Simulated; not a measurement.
# DyC4: one candidate of a structure search, part 2 of 2

Aim: relax a trial structure of DyC4 and see where it ends.

DFT PBE, scalar-relativistic, plane waves, PAW; 4f electrons in the core of a trivalent norm-conserving potential.

## Step 4: Relaxation on the finer mesh

The end of the coarse run is made exact in the group found at a tolerance of 0.06 Å and reduced to its primitive cell.

input.yaml

```yaml
crystal:
  lattice:
    - [-2.6895187345, 2.6895187345, 2.0132087426]
    - [2.6895187345, -2.6895187345, 2.0132087426]
    - [2.6895187345, 2.6895187345, -2.0132087426]
  atoms:
    - { symbol: Dy, position: [0.0, 0.0, 0.0] }
    - { symbol: C, position: [0.5, 0.1239531868, 0.6239531868] }
    - { symbol: C, position: [0.8760468132, 0.5, 0.3760468132] }
    - { symbol: C, position: [0.5, 0.8760468132, 0.3760468132] }
    - { symbol: C, position: [0.1239531868, 0.5, 0.6239531868] }
basis:
  ecutwfc: 630
kpoints:
  mp_grid: { grid: [12, 12, 12] }
hamiltonian:
  xc: pbe
  pseudopotentials:
    kind: paw
    paw: { Dy: "pseudopotentials/pbe/nc/lanthanide_3plus/Dy.nc.paw" }
scf:
  occupations: { method: gaussian, width: 0.1 }
output:
  forces: true
  stress: true
  eigenvalues: true
  write_density: true
  write_potential: true
  elf: true
  volumetric_format: npy
relax:
  adjacent_minimum: "off"
  f_tol: 0.01
  max_steps: 80
  cell: { stress_tol: 0.05 }
```

Command:

```console
$ dft run input.yaml --threads 1 --pin off --max-ram 2560MiB --backend cpu --events-out ev --progress --plain --runs-dir out
```

The log of the run:

```text
Warning: RAYON_NUM_THREADS=1 ignored (pool sized by the plan → 1); use --threads N
Dy: read from a norm-conserving record beside PAW files; such a site has no one-centre terms, and under a hybrid no exact exchange with its core (scaled_semilocal), whatever hamiltonian.pseudopotentials.frozen_core_exchange says
Engine: dft, aarch64-unknown-linux-gnu
Pseudopotentials: kind: paw
Pseudopotential: Dy, nc, valence charge 11, recommended cutoff 625.861884 eV (normal), <dir>
Pseudopotential: C, paw, valence charge 4, recommended cutoff 420 eV (normal), C.paw
Functional definition: PBE
  parameter kappa = 0.804
  parameter beta = 0.06672455060314922
  exchange = pbe_x(kappa = kappa, mu = beta*pi^2/3)
  correlation = pbe_c(beta = beta)
Crystal: 5 atoms, lattice volume = 58.250 Å³
Basis set: ecut = 630 eV, 2073 PW (Γ), exchange–correlation on 72×72×72 points (8 copies of the dense FFT grid, shifted against one another)
Bands: 19, of which v1, the nominal top of the filled ones, is band 14 counted from 1 (13 counted from 0)
Symmetry: 16 space group operations
Space group: I4/mmm (ITA 139), of the structure as read, at distance tolerance 3.9e-5 Å
k-points: 163 of 1728
Non-local potential: Dy, projectors of the file, l = 0: 2, l = 1: 2, l = 2: 2, l = 3: 1
Non-local potential: C, projectors of the file, l = 0: 2, l = 1: 2, l = 2: 1
PAW form: soft (Blöchl's): semilocal exchange-correlation on the pseudo side does not see the compensation charge
PAW one-centre angular grid: C, 110 points (default); XC on 64 Gauss nodes
Initial density: superposition of atomic densities (chi_scale 0.1, normalization cell, long waves kept (reshape's long-wave potential 0.00 eV rms))
Initial wavefunctions: pseudopotential atomic-orbital guess
Functional: x = pbe(κ = 0.804, μ = 0.2195149727645171), c = pbe(β = 0.06672455060314922)
SCF iter   1: F=—  HF=-2179.210551 eV  |F-HF|=—  |Δ(HF+E_count)|=         —  Δρ=9.17e-2  dr2=2.99e0  ethr=3.10e-3  ⟨swp⟩=6.3  Hψ=15771  notcnv=0
preconditioner: auto → Kerker (q_TF=auto, 2.400 Å⁻¹)  [metal: Δε(μ)=0.015 eV  Ē_g=13.883 eV  σ=0.100 eV  W_gap=0.08  n_scr=16 (ndim 8)  ℏωp=24.3 eV  f_vac=0.000  D(μ)=0.93/eV (n_scr^D=4)]
SCF iter   2: F=—  HF=-2178.582634 eV  |F-HF|=—  |Δ(HF+E_count)|=   6.28e-1  Δρ=4.91e-2  dr2=8.05e-1  ethr=3.10e-3  ⟨swp⟩=3.4  Hψ=6955  notcnv=0  defer=162
SCF iter   3: F=—  HF=-2178.337266 eV  |F-HF|=—  |Δ(HF+E_count)|=   2.45e-1  Δρ=4.82e-3  dr2=1.28e-2  ethr=2.98e-3  ⟨swp⟩=3.2  Hψ=6236  notcnv=0  defer=162
SCF iter   4: F=—  HF=-2178.335191 eV  |F-HF|=—  |Δ(HF+E_count)|=   2.07e-3  Δρ=1.67e-3  dr2=2.08e-3  ethr=4.75e-5  ⟨swp⟩=3.0  Hψ=7404  notcnv=0  defer=155
SCF iter   5: F=—  HF=-2178.334766 eV  |F-HF|=—  |Δ(HF+E_count)|=   4.25e-4  Δρ=4.38e-4  dr2=1.14e-4  ethr=7.69e-6  ⟨swp⟩=2.8  Hψ=5478  notcnv=0  defer=155
SCF iter   6: F=—  HF=-2178.334759 eV  |F-HF|=—  |Δ(HF+E_count)|=   6.52e-6  Δρ=1.04e-4  dr2=9.34e-6  ethr=4.22e-7  ⟨swp⟩=2.9  Hψ=5483  notcnv=0  defer=155
SCF iter   7: F=—  HF=-2178.334753 eV  |F-HF|=—  |Δ(HF+E_count)|=   6.11e-6  Δρ=2.58e-5  dr2=6.10e-7  ethr=3.46e-8  ⟨swp⟩=2.7  Hψ=5669  notcnv=0  defer=155
SCF iter   8: F=-2178.334753 eV  HF=-2178.334753 eV  |F-HF|=7.87e-9  |Δ(HF+E_count)|=   8.05e-8  Δρ=6.44e-6  dr2=1.88e-8  ethr=3.70e-10  ⟨swp⟩=19.0  Hψ=30340  notcnv=0
SCF 1 converged in 8 iterations: F = -2178.334753 eV  dr2 = 1.88e-8
relax step   1: F+E_penalty+E_count = -2178.33475329 eV  Δ(F+E_penalty+E_count) = +0.000e0 eV  max|allowed force component| = 1.115e-1 eV/Å  Δτ_max = 0.0000 Å  P = -0.035 GPa  Ω = 58.250 Å³  (8 SCF iters, dr2 threshold 1.00e-7 eV, accepted)
Crystal: 5 atoms, lattice volume = 57.995 Å³
Initial density: handed on by an earlier stage of this run
Initial wavefunctions: those handed on with the density
iter 1 solved again at ethr=8.51e-7 eV; its pass at ethr=3.10e-3 eV (dr2=2.30e-4 eV) is discarded
SCF iter   1: F=—  HF=-2178.335714 eV  |F-HF|=—  |Δ(HF+E_count)|=         —  Δρ=5.26e-4  dr2=2.61e-4  ethr=8.51e-7  ⟨swp⟩=3.3  Hψ=21481  notcnv=0
preconditioner: auto → Kerker (q_TF=auto, 2.402 Å⁻¹)  [metal: Δε(μ)=0.013 eV  Ē_g=13.686 eV  σ=0.100 eV  W_gap=0.07  n_scr=16 (ndim 8)  ℏωp=24.4 eV  f_vac=0.000  D(μ)=1.12/eV (n_scr^D=4)]
SCF iter   2: F=—  HF=-2178.335660 eV  |F-HF|=—  |Δ(HF+E_count)|=   5.41e-5  Δρ=2.69e-4  dr2=7.06e-5  ethr=8.51e-7  ⟨swp⟩=2.2  Hψ=4139  notcnv=0
SCF iter   3: F=—  HF=-2178.335640 eV  |F-HF|=—  |Δ(HF+E_count)|=   1.97e-5  Δρ=5.26e-5  dr2=2.39e-6  ethr=2.61e-7  ⟨swp⟩=3.1  Hψ=5418  notcnv=0
SCF iter   4: F=-2178.335639 eV  HF=-2178.335639 eV  |F-HF|=8.84e-9  |Δ(HF+E_count)|=   4.96e-7  Δρ=1.32e-5  dr2=8.70e-8  ethr=1.85e-9  ⟨swp⟩=16.9  Hψ=31806  notcnv=0
the search or the solves at the SCF's close seem to have found levels that the self-consistency loop had missed (the run counts 1). By its estimate they hold under 1e-12 electrons; where the run keeps them, the occupations were computed again with them
SCF 2 converged in 4 iterations: F = -2178.335639 eV  dr2 = 8.70e-8
relax step   2: F+E_penalty+E_count = -2178.33563933 eV  Δ(F+E_penalty+E_count) = -8.860e-4 eV  max|allowed force component| = 6.665e-2 eV/Å  Δτ_max = 0.0015 Å  P = +0.134 GPa  Ω = 57.995 Å³  energy of the carried Pulay correction = +1.195e-4 eV  (4 SCF iters, dr2 threshold 5.00e-7 eV, accepted)
Crystal: 5 atoms, lattice volume = 57.752 Å³
iter 1 solved again at ethr=4.44e-6 eV; its pass at ethr=3.10e-3 eV (dr2=1.20e-3 eV) is discarded
SCF iter   1: F=—  HF=-2178.337019 eV  |F-HF|=—  |Δ(HF+E_count)|=         —  Δρ=1.18e-3  dr2=1.33e-3  ethr=4.44e-6  ⟨swp⟩=3.0  Hψ=22320  notcnv=0
preconditioner: auto → Kerker (q_TF=auto, 2.404 Å⁻¹)  [metal: Δε(μ)=0.011 eV  Ē_g=13.706 eV  σ=0.100 eV  W_gap=0.06  n_scr=16 (ndim 8)  ℏωp=24.4 eV  f_vac=0.000  D(μ)=1.15/eV (n_scr^D=4)]
SCF iter   2: F=—  HF=-2178.336737 eV  |F-HF|=—  |Δ(HF+E_count)|=   2.83e-4  Δρ=6.00e-4  dr2=3.58e-4  ethr=4.44e-6  ⟨swp⟩=2.2  Hψ=4432  notcnv=0
SCF iter   3: F=—  HF=-2178.336623 eV  |F-HF|=—  |Δ(HF+E_count)|=   1.14e-4  Δρ=1.11e-4  dr2=9.89e-6  ethr=1.33e-6  ⟨swp⟩=3.3  Hψ=5659  notcnv=0
SCF iter   4: F=-2178.336621 eV  HF=-2178.336621 eV  |F-HF|=2.57e-8  |Δ(HF+E_count)|=   1.76e-6  Δρ=2.54e-5  dr2=3.46e-7  ethr=1.85e-9  ⟨swp⟩=15.2  Hψ=34222  notcnv=0
SCF 3 converged in 4 iterations: F = -2178.336621 eV  dr2 = 3.46e-7
relax step   3: F+E_penalty+E_count = -2178.33662106 eV  Δ(F+E_penalty+E_count) = -9.817e-4 eV  max|allowed force component| = 3.838e-4 eV/Å  Δτ_max = 0.0011 Å  P = -0.003 GPa  Ω = 57.752 Å³  energy of the carried Pulay correction = +2.335e-4 eV  (4 SCF iters, dr2 threshold 5.00e-7 eV, accepted)
Initial wavefunctions: pseudopotential atomic-orbital guess (no wavefunctions were taken with the density)
iter 1 solved again at ethr=4.17e-7 eV; its pass at ethr=3.10e-3 eV (dr2=1.13e-4 eV) is discarded
SCF iter   1: F=—  HF=-2178.336429 eV  |F-HF|=—  |Δ(HF+E_count)|=         —  Δρ=3.38e-5  dr2=3.95e-7  ethr=4.17e-7  ⟨swp⟩=4.9  Hψ=27794  notcnv=0
preconditioner: auto → Kerker (q_TF=auto, 2.404 Å⁻¹)  [metal: Δε(μ)=0.016 eV  Ē_g=13.710 eV  σ=0.100 eV  W_gap=0.09  n_scr=16 (ndim 8)  ℏωp=24.4 eV  f_vac=0.000  D(μ)=1.15/eV (n_scr^D=4)]
SCF iter   2: F=—  HF=-2178.336425 eV  |F-HF|=—  |Δ(HF+E_count)|=   4.25e-6  Δρ=1.97e-5  dr2=1.80e-7  ethr=1.46e-9  ⟨swp⟩=3.5  Hψ=6451  notcnv=0
SCF iter   3: F=—  HF=-2178.336425 eV  |F-HF|=—  |Δ(HF+E_count)|=   2.68e-8  Δρ=3.85e-6  dr2=1.61e-8  ethr=6.65e-10  ⟨swp⟩=2.7  Hψ=5655  notcnv=0
SCF iter   4: F=—  HF=-2178.336425 eV  |F-HF|=—  |Δ(HF+E_count)|=   2.30e-9  Δρ=1.08e-6  dr2=6.81e-10  ethr=5.95e-11  ⟨swp⟩=2.9  Hψ=6425  notcnv=0
SCF iter   5: F=-2178.336425 eV  HF=-2178.336425 eV  |F-HF|=2.32e-11  |Δ(HF+E_count)|=  1.56e-10  Δρ=3.00e-7  dr2=3.93e-11  ethr=1.00e-12  ⟨swp⟩=9.5  Hψ=23682  notcnv=0
SCF 4 converged in 5 iterations: F = -2178.336425 eV  dr2 = 3.93e-11
relax step   4: F+E_penalty+E_count = -2178.33642511 eV  Δ(F+E_penalty+E_count) = +1.959e-4 eV  max|allowed force component| = 5.845e-4 eV/Å  Δτ_max = 0.0000 Å  P = -0.009 GPa  Ω = 57.752 Å³  stress off target by 5.15e-2 GPa  SCF on the basis re-selected at this cell (its energy is not comparable with the rows above)  (5 SCF iters)
basis re-selected at this cell: Δ(F+E_penalty+E_count) = +1.959e-4 eV, ΔP = -0.006 GPa vs the last step (what re-selecting the basis moved, of the pressure what is left beyond the Pulay correction that the steps carried, after the strain that the cell walked since its last selection, with what the two solves' SCF thresholds leave and, on support functions, any second-order correction that the steps lacked; it is no measure of the basis error at this ecutwfc). This SCF's stress stands 5.15e-2 GPa from its target on what of the cell is left free (relax.cell.stress_tol is 5.00e-2 GPa) and its largest allowed force component is 5.85e-4 eV/Å (relax.f_tol is 1.00e-2 eV/Å): not within both, so this SCF does not close the relaxation
Crystal: 5 atoms, lattice volume = 57.712 Å³
iter 1 solved again at ethr=1.94e-8 eV; its pass at ethr=3.10e-3 eV (dr2=5.23e-6 eV) is discarded
SCF iter   1: F=—  HF=-2178.336452 eV  |F-HF|=—  |Δ(HF+E_count)|=         —  Δρ=8.17e-5  dr2=5.03e-6  ethr=1.94e-8  ⟨swp⟩=3.1  Hψ=22020  notcnv=0
preconditioner: auto → Kerker (q_TF=auto, 2.404 Å⁻¹)  [metal: Δε(μ)=0.008 eV  Ē_g=13.715 eV  σ=0.100 eV  W_gap=0.05  n_scr=16 (ndim 8)  ℏωp=24.4 eV  f_vac=0.000  D(μ)=1.16/eV (n_scr^D=4)]
SCF iter   2: F=—  HF=-2178.336446 eV  |F-HF|=—  |Δ(HF+E_count)|=   5.53e-6  Δρ=5.12e-5  dr2=2.14e-6  ethr=1.86e-8  ⟨swp⟩=1.0  Hψ=3100  notcnv=0
SCF iter   3: F=—  HF=-2178.336446 eV  |F-HF|=—  |Δ(HF+E_count)|=   5.61e-7  Δρ=8.72e-6  dr2=3.48e-8  ethr=7.92e-9  ⟨swp⟩=2.7  Hψ=5384  notcnv=0
SCF iter   4: F=—  HF=-2178.336446 eV  |F-HF|=—  |Δ(HF+E_count)|=  4.51e-10  Δρ=2.60e-6  dr2=1.02e-8  ethr=2.45e-11  ⟨swp⟩=13.8  Hψ=25909  notcnv=0
SCF iter   5: F=-2178.336446 eV  HF=-2178.336446 eV  |F-HF|=8.80e-10  |Δ(HF+E_count)|=   2.70e-9  Δρ=9.28e-7  dr2=1.35e-9  ethr=2.45e-11  ⟨swp⟩=10.2  Hψ=19513  notcnv=0
SCF 5 converged in 5 iterations: F = -2178.336446 eV  dr2 = 1.35e-9
relax step   5: F+E_penalty+E_count = -2178.33644564 eV  Δ(F+E_penalty+E_count) = -2.053e-5 eV  max|allowed force component| = 1.255e-2 eV/Å  Δτ_max = 0.0000 Å  P = +0.048 GPa  Ω = 57.712 Å³  energy of the carried Pulay correction = +1.742e-5 eV  (5 SCF iters, dr2 threshold 6.62e-9 eV, accepted)
Crystal: 5 atoms, lattice volume = 57.718 Å³
iter 1 solved again at ethr=2.75e-8 eV; its pass at ethr=3.10e-3 eV (dr2=7.43e-6 eV) is discarded
SCF iter   1: F=—  HF=-2178.336453 eV  |F-HF|=—  |Δ(HF+E_count)|=         —  Δρ=1.09e-4  dr2=8.05e-6  ethr=2.75e-8  ⟨swp⟩=2.5  Hψ=19575  notcnv=0
preconditioner: auto → Kerker (q_TF=auto, 2.404 Å⁻¹)  [metal: Δε(μ)=0.011 eV  Ē_g=13.712 eV  σ=0.100 eV  W_gap=0.06  n_scr=16 (ndim 8)  ℏωp=24.4 eV  f_vac=0.000  D(μ)=1.16/eV (n_scr^D=4)]
SCF iter   2: F=—  HF=-2178.336446 eV  |F-HF|=—  |Δ(HF+E_count)|=   6.59e-6  Δρ=4.95e-5  dr2=1.59e-6  ethr=2.75e-8  ⟨swp⟩=2.3  Hψ=4672  notcnv=0
SCF iter   3: F=—  HF=-2178.336446 eV  |F-HF|=—  |Δ(HF+E_count)|=   5.58e-7  Δρ=5.47e-6  dr2=1.88e-8  ethr=5.90e-9  ⟨swp⟩=2.9  Hψ=5816  notcnv=0
SCF iter   4: F=-2178.336446 eV  HF=-2178.336446 eV  |F-HF|=3.10e-10  |Δ(HF+E_count)|=   3.02e-9  Δρ=1.47e-6  dr2=1.16e-9  ethr=3.64e-11  ⟨swp⟩=12.3  Hψ=23784  notcnv=0
SCF 6 converged in 4 iterations: F = -2178.336446 eV  dr2 = 1.16e-9
relax step   6: F+E_penalty+E_count = -2178.33644576 eV  Δ(F+E_penalty+E_count) = -1.243e-7 eV  max|allowed force component| = 4.269e-3 eV/Å  Δτ_max = 0.0001 Å  P = -0.013 GPa  Ω = 57.718 Å³  energy of the carried Pulay correction = +1.433e-5 eV  (4 SCF iters, dr2 threshold 9.84e-9 eV, accepted)
iter 1 solved again at ethr=4.44e-7 eV; its pass at ethr=3.10e-3 eV (dr2=1.20e-4 eV) is discarded
SCF iter   1: F=—  HF=-2178.336435 eV  |F-HF|=—  |Δ(HF+E_count)|=         —  Δρ=2.91e-6  dr2=3.97e-9  ethr=4.44e-7  ⟨swp⟩=5.0  Hψ=27859  notcnv=0
eigensolver tolerance schedule: the retry pair's looser diagonalisation over-reported the residual by 30213.47 of it (diagonalisation noise at an unbounded share of the residual, at the tolerance the schedule requests for it); recorded, not acted on — ethr = c·dr2/N_el stays at c = 1.0e-1
preconditioner: auto → Kerker (q_TF=auto, 2.404 Å⁻¹)  [metal: Δε(μ)=0.011 eV  Ē_g=13.713 eV  σ=0.100 eV  W_gap=0.06  n_scr=16 (ndim 8)  ℏωp=24.4 eV  f_vac=0.000  D(μ)=1.16/eV (n_scr^D=4)]
SCF iter   2: F=—  HF=-2178.336430 eV  |F-HF|=—  |Δ(HF+E_count)|=   4.92e-6  Δρ=1.59e-6  dr2=6.48e-10  ethr=1.47e-11  ⟨swp⟩=5.8  Hψ=10211  notcnv=0
SCF iter   3: F=—  HF=-2178.336430 eV  |F-HF|=—  |Δ(HF+E_count)|=  1.19e-10  Δρ=8.43e-7  dr2=2.13e-10  ethr=2.40e-12  ⟨swp⟩=2.2  Hψ=4191  notcnv=0
SCF iter   4: F=-2178.336430 eV  HF=-2178.336430 eV  |F-HF|=8.19e-12  |Δ(HF+E_count)|=  6.78e-11  Δρ=1.42e-7  dr2=2.11e-11  ethr=1.00e-12  ⟨swp⟩=9.4  Hψ=23490  notcnv=0
SCF 7 converged in 4 iterations: F = -2178.336430 eV  dr2 = 2.11e-11
relax step   7: F+E_penalty+E_count = -2178.33643002 eV  Δ(F+E_penalty+E_count) = +1.575e-5 eV  max|allowed force component| = 4.233e-3 eV/Å  Δτ_max = 0.0000 Å  P = -0.014 GPa  Ω = 57.718 Å³  stress off target by 1.98e-2 GPa  SCF on the basis re-selected at this cell (its energy is not comparable with the rows above)  (4 SCF iters)
basis re-selected at this cell: Δ(F+E_penalty+E_count) = +1.575e-5 eV, ΔP = -0.000 GPa vs the last step (what re-selecting the basis moved, of the pressure what is left beyond the Pulay correction that the steps carried, after the strain that the cell walked since its last selection, with what the two solves' SCF thresholds leave and, on support functions, any second-order correction that the steps lacked; it is no measure of the basis error at this ecutwfc). This SCF's stress stands 1.98e-2 GPa from its target on what of the cell is left free (relax.cell.stress_tol is 5.00e-2 GPa) and its largest allowed force component is 4.23e-3 eV/Å (relax.f_tol is 1.00e-2 eV/Å): within both
SCF converged after 4 iterations
Free energy (F): -2178.336430 eV
Harris-Foulkes:  -2178.336430 eV  (|F-HF|=8.19e-12)
Internal energy: -2178.330642 eV  (E = F + TS)
E sigma→0 (E₀):  -2178.333536 eV
Entropy (-TS):   -0.005788 eV (-1.158 meV/atom)
Fermi energy:    10.603308 eV
--- Per-component energies (eV) ---
  E_band       = -83.514059
  E_kinetic    = 624.443443
  E_local      = -818.042678  (includes V_loc(G=0)·N_el)
  E_nonlocal   = 137.595985
  E_hartree    = 214.709009
  E_xc         = -486.644508
  E_vxc        = -434.426859  (∫ρ·V_xc dr)
  E_paw        = -393.733696  (= ΣΔE_a)
  E_vpaw       = -22.502042  (= ΣTr[D̂ρ^β])
  E_aug_tail   = 0.000003  (compensation charges beyond the density's cutoff)
  E_ewald      = -1456.658201
  E_smearing   = -0.005788  (= −TS)
  E_closure    = 0.000000  (closes the sum)
  Σ components = -2178.336430   (vs F -2178.336430, Δ=0.00e0)
--- Forces (eV/Å), atoms counted from 1 ---
  atom   1  Dy     0.00000000     0.00000000     0.00000000
  atom   2  C     -0.00423305     0.00000000     0.00000000
  atom   3  C     -0.00000000     0.00423305     0.00000000
  atom   4  C      0.00423305     0.00000000     0.00000000
  atom   5  C     -0.00000000    -0.00423305     0.00000000
  max |Σ_I F_I| component: 4.16e-17 eV/Å
--- Stress (GPa, compression-positive) ---
       -0.019820       0.000000       0.000000
        0.000000      -0.019820       0.000000
        0.000000       0.000000      -0.001437
  P = ⅓ Tr σ = -0.0137 GPa (-0.137 kbar)
--- Band table (eV; the first three rows and the last of 163) ---
  k-point 0: bands = ["-37.6357", "-13.3299", "-13.3299", "-13.2495", "-7.1341", "-1.4148", "2.9094", "4.2916", "4.2916", "4.5621", "7.5047", "7.8907", "7.8907", "9.8344", "9.8723", "9.8723", "12.8298", "14.3764", "14.6734"]
  k-point 1: bands = ["-37.6355", "-13.3423", "-13.3292", "-13.2506", "-7.0996", "-1.4137", "2.8771", "3.6672", "4.2825", "5.0866", "7.7322", "7.8122", "7.8447", "9.8730", "9.9476", "10.0057", "12.9888", "14.4753", "14.6422"]
  k-point 2: bands = ["-37.6350", "-13.3758", "-13.3273", "-13.2539", "-7.0044", "-1.4104", "2.7920", "2.9280", "4.2487", "5.5890", "7.4996", "7.7758", "8.4794", "9.9142", "10.1689", "10.3910", "13.3617", "14.5339", "14.7745"]
  k-point 162: bands = ["-37.6301", "-13.4249", "-13.4249", "-13.2894", "-6.7605", "-1.6469", "2.5436", "2.6398", "2.6398", "5.6758", "8.7424", "9.3889", "9.3889", "11.5519", "11.5519", "12.5023", "14.0451", "14.5359", "15.1095"]
--- Relaxed structure (5 steps of the walk, 5 accepted, 2 SCFs on fresh bases) ---
  F+E_penalty+E_count = -2178.33643002 eV   max|allowed force component| = 4.233e-3 eV/Å   (the final SCF, on the basis selected at the relaxed cell)
  cell:  # Å, volume = 57.7183 Å³
    - [-2.6898655109903356, 2.6898655109903356, 1.9943079997138171]
    - [2.6898655109903356, -2.6898655109903356, 1.9943079997138171]
    - [2.6898655109903356, 2.6898655109903356, -1.9943079997138171]
  atoms:
    - { symbol: Dy, position: [8.062425136347387e-21, -1.7132653414738302e-20, -9.070228278390855e-21] }
    - { symbol: C, position: [0.49999999999999994, 0.1244635179596441, 0.6244635179596442] }
    - { symbol: C, position: [0.875536482040356, 0.49999999999999994, 0.37553648204035595] }
    - { symbol: C, position: [0.49999999999999994, 0.875536482040356, 0.37553648204035595] }
    - { symbol: C, position: [0.1244635179596441, 0.49999999999999994, 0.6244635179596442] }
```

Run time: 2.8 min. Hardware: 1 thread of Arm Neoverse V1, shared host; peak memory 0.55 GiB.

Relaxation path:

```
step  E - E(step 1) (eV/cell)  largest force component (eV/Å)  pressure (GPa)  volume (Å³)
   1                   0.0000                          0.1115           -0.04        58.25
   2                  -0.0009                          0.0666            0.13        57.99
   3                  -0.0019                          0.0004            0.00        57.75
   4                  -0.0017                          0.0006           -0.01        57.75
   5                  -0.0017                          0.0125            0.05        57.71
   6                  -0.0017                          0.0043           -0.01        57.72
   7                  -0.0017                          0.0042           -0.01        57.72
```

Step 1 is the start. Steps 4, 7 each repeat the geometry before them on a plane-wave basis chosen anew, so the energy can jump there without any move.

Lengths and angles in the start's conventional setting:

|  | before | after | change |
| --- | --- | --- | --- |
| a (Å) | 5.379 | 5.380 | 0.0 % |
| b (Å) | 5.379 | 5.380 | 0.0 % |
| c (Å) | 4.026 | 3.989 | -0.9 % |
| volume (Å³/atom) | 11.65 | 11.54 | -0.9 % |
| shortest distance (Å) | 1.333 | 1.339 | +0.4 % |
| space group (0.01 Å) | I4/mmm | I4/mmm | same |

The run keeps the 16 symmetry operations of the start, so it could not have lowered the symmetry.

Axes a, b and c in the maps are those of this run's conventional cell (a, b, c = 5.380, 5.380, 3.989 Å).

Density in a lattice plane of the grid's cell (edges 5.38 and 5.38 Å, at 0.000 of the third edge), which holds Dy and C.

Values in e/Å³, 12 rows by 12 columns:
```
2.68 2.47 0.62 0.17 0.44 1.37 2.10 1.37 0.44 0.17 0.62 2.48
1.04 0.62 0.19 0.13 0.40 1.31 1.99 1.31 0.40 0.13 0.19 0.62
0.19 0.17 0.13 0.12 0.23 0.64 1.06 0.64 0.23 0.12 0.13 0.17
0.41 0.44 0.40 0.23 0.15 0.19 0.26 0.19 0.15 0.23 0.40 0.44
1.34 1.37 1.31 0.64 0.19 0.09 0.08 0.09 0.19 0.64 1.31 1.37
2.42 2.10 1.99 1.06 0.26 0.08 0.05 0.08 0.26 1.06 1.99 2.10
1.34 1.37 1.31 0.64 0.19 0.09 0.08 0.09 0.19 0.64 1.31 1.37
0.41 0.44 0.40 0.23 0.15 0.19 0.26 0.19 0.15 0.23 0.40 0.44
0.19 0.17 0.13 0.12 0.23 0.64 1.06 0.64 0.23 0.12 0.13 0.17
1.04 0.62 0.19 0.13 0.40 1.31 1.99 1.31 0.40 0.13 0.19 0.62
2.68 2.48 0.62 0.17 0.44 1.37 2.10 1.37 0.44 0.17 0.62 2.47
0.61 2.68 1.04 0.19 0.41 1.34 2.42 1.34 0.41 0.19 1.04 2.68
```
Columns run along the first of these edges and rows up along the second, over one cell in 12 and 12 even steps from the bottom left corner. Atoms in the plane (fractional): Dy at (0.00, 0.00), C at (0.12, 0.50), C at (0.50, 0.88), C at (0.88, 0.50), C at (0.50, 0.12).

ELF in the same plane.

Ten even steps from '0' (0.00) to '9' (0.96):
```
258862036787778763016885
889741146752125764114788
886410147863236874101468
332100147898889874100123
001111125899999852111110
334554212479997421245543
677788631135653113688777
887789974111211147998778
984369996310001369996358
983049998410001489994038
985369996310001369996348
887789974111211147998778
677788631135653113688777
334554212479997421245543
001111125899999852111110
332100147898889874100123
886410147863236874101468
888741146752125764114798
258861036787778763026885
017862036789998763026871
```
Columns run along the first of these edges and rows up along the second, over one cell in 24 and 20 even steps from the bottom left corner. Atoms in the plane (fractional): Dy at (0.00, 0.00), C at (0.12, 0.50), C at (0.50, 0.88), C at (0.88, 0.50), C at (0.50, 0.12).

Both are smooth fields of the valence electrons: close to the nuclei they are not physical.

The highest ELF values outside the cores: 0.96 beside C, off the lines to its neighbours, 0.7 Å from C; 0.92 on the C–C line, 0.7 Å from C.

## Step 5: What came out

This closing draws on all 2 parts. Changes of volume or cell count from the first structure of part 1.

| quantity | value |
| --- | --- |
| symmetry at the end (tolerance 0.05 Å) | space group I4/mmm (No. 139) |
| conventional cell | a = 5.380 Å, b = 5.380 Å, c = 3.989 Å, α = 90.00°, β = 90.00°, γ = 90.00° |
| volume | 11.54 Å³/atom |
| energy over the elements | +1.32 eV/atom |
| gap on the mesh | none (metal) |

In words: The symmetry goes from space group I4/m (No. 87) to space group I4/mmm (No. 139), and the volume per atom shrinks by 14.6 % from the first guess. With a positive formation energy it can't be a ground state. No finished test with a distortion of lower symmetry is shown, so the end may be a saddle point. The runs treat Dy without spin-orbit coupling. The lanthanide's 4f electrons sit in the core of its potential, so it is trivalent by construction and shows no f bands or moments.

